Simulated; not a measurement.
# C2H5FGeO: energies of removing a hydrogen in Python

A script is to give energies of removing a hydrogen; the system is C2H5FGeO. SMILES: FC[CH]1[O][GeH2]1.

All numbers are computed with an electronic-structure code through its Python package. Level of theory: PBE/def2-TZVP.

**1. The structure**

Bond lengths: F1–C2 1.325 Å, C2–C3 1.543 Å, C3–O4 1.403 Å, C3–Ge5 1.942 Å, O4–Ge5 1.846 Å, C2–H6 1.116 Å, C2–H7 1.107 Å, C3–H8 1.038 Å, Ge5–H9 1.494 Å, Ge5–H10 1.550 Å. Angles (14 of 19 angles, heavy atoms first): F1–C2–C3 110.0°, C2–C3–O4 107.7°, C2–C3–Ge5 114.0°, O4–C3–Ge5 64.7°, C3–O4–Ge5 71.9°, C3–Ge5–O4 43.4°, F1–C2–H6 106.8°, F1–C2–H7 109.3°, C3–C2–H6 112.8°, C3–C2–H7 110.4°, C2–C3–H8 120.3°, O4–C3–H8 117.4°, Ge5–C3–H8 119.5°, C3–Ge5–H9 116.2°.

Input file c2h5fgeo.xyz:

```xyz
10

F    -0.29720    1.75010    1.25130
C     0.12780    0.49520    1.24260
C    -0.62870   -0.30990    0.16490
O     0.17520   -1.40160   -0.19610
Ge    0.16780   -0.20670   -1.60310
H     1.22850    0.52970    1.06450
H    -0.03290    0.04840    2.24290
H    -1.64860   -0.47770    0.25740
H    -0.64020   -0.77300   -2.72550
H     1.63160    0.29430   -1.69610
```

**2. The script**

File bde_c2h5fgeo.py:

```python
# -*- coding: utf-8 -*-
'''Cost of removing each kind of hydrogen from C2H5FGeO, fragments frozen.'''

import dft as az


def total_energy(molecule, charge=0, unpaired=0):
    calc = molecule.calculation().basis(gaussian='def2-TZVP').functional('pbe').accuracy('medium')
    if charge:
        calc = calc.charge(charge)
    if unpaired:
        calc = calc.spin('collinear', total=unpaired)
    return calc.run(threads=1).report['free_energy_ev']

def without(molecule, index):
    rest = az.Crystal.molecule()
    for i, site in enumerate(molecule.cartesian_sites):
        if i != index:
            rest = rest.atom(site.symbol, site.position_ang)
    return rest

geometry = az.Crystal.molecule_from_extxyz('c2h5fgeo.xyz')

whole = total_energy(geometry, 0)
hydrogen = total_energy(az.Crystal.molecule().atom('H', (0, 0, 0)), 0, 1)
print(f'E(molecule) = {whole:.5f} eV, E(H) = {hydrogen:.5f} eV')
for index in [6, 7, 9]:
    radical = total_energy(without(geometry, index), 0, 1)
    print(f'H{index}: homolysis {96.485332 * (radical + hydrogen - whole):.1f} kJ/mol')
```

**3. Running it**

The run is started by

```sh
> python bde_c2h5fgeo.py
```

The program printed:

```text
E(molecule) = -63422.63024 eV, E(H) = -13.59523 eV
H6: homolysis 416.7 kJ/mol
H7: homolysis 416.2 kJ/mol
H9: homolysis 334.1 kJ/mol
```

It took 37 s on 1 thread of Intel Xeon Platinum 8259CL at 2.50GHz (Skylake/Cascade Lake), shared host; peak memory 0.38 GiB.

**4. What the script built**

Run 5 starts from these 9 atoms:

```xyz
9

F    -0.297    1.750    1.251
C     0.128    0.495    1.243
C    -0.629   -0.310    0.165
O     0.175   -1.402   -0.196
Ge    0.168   -0.207   -1.603
H     1.228    0.530    1.065
H    -0.033    0.048    2.243
H    -1.649   -0.478    0.257
H    -0.640   -0.773   -2.725
```

**5. The engine's runs**

From the records of these 5 runs:

| run | system | unpaired or total moment | energy (eV) | <S²> | SCF cycles | CPU time (s) |
| --- | --- | --- | --- | --- | --- | --- |
| 1 | C2H5FGeO | not set | -63422.6302 | 0.00 | 20 | 5.6 |
| 2 | H | 1 | -13.5952 | 0.75 | 8 | 0.05 |
| 3 | C2H4FGeO | 1 | -63404.7165 | 0.76 | 20 | 8.8 |
| 4 | C2H4FGeO | 1 | -63404.7210 | 0.75 | 24 | 9.3 |
| 5 | C2H4FGeO | 1 | -63405.5722 | 0.75 | 31 | 13 |

Totals carry meaning only in balanced differences at one level of theory.

**6. Results**

| quantity | value |
| --- | --- |
| weakest bond to hydrogen among those tried (homolysis) | H9 (counted from 0), 334.1 kJ/mol |
| runs compared | 5 |

The fragments aren't relaxed and zero-point energy is left out, so these aren't bond dissociation enthalpies. All 5 runs converged, in 8 to 31 cycles. Reading the output:
- The geometry is a force-field or estimated start, not a minimum of this method, and the basis set is short of its limit. All parts are taken at fixed geometry, without zero-point energy.
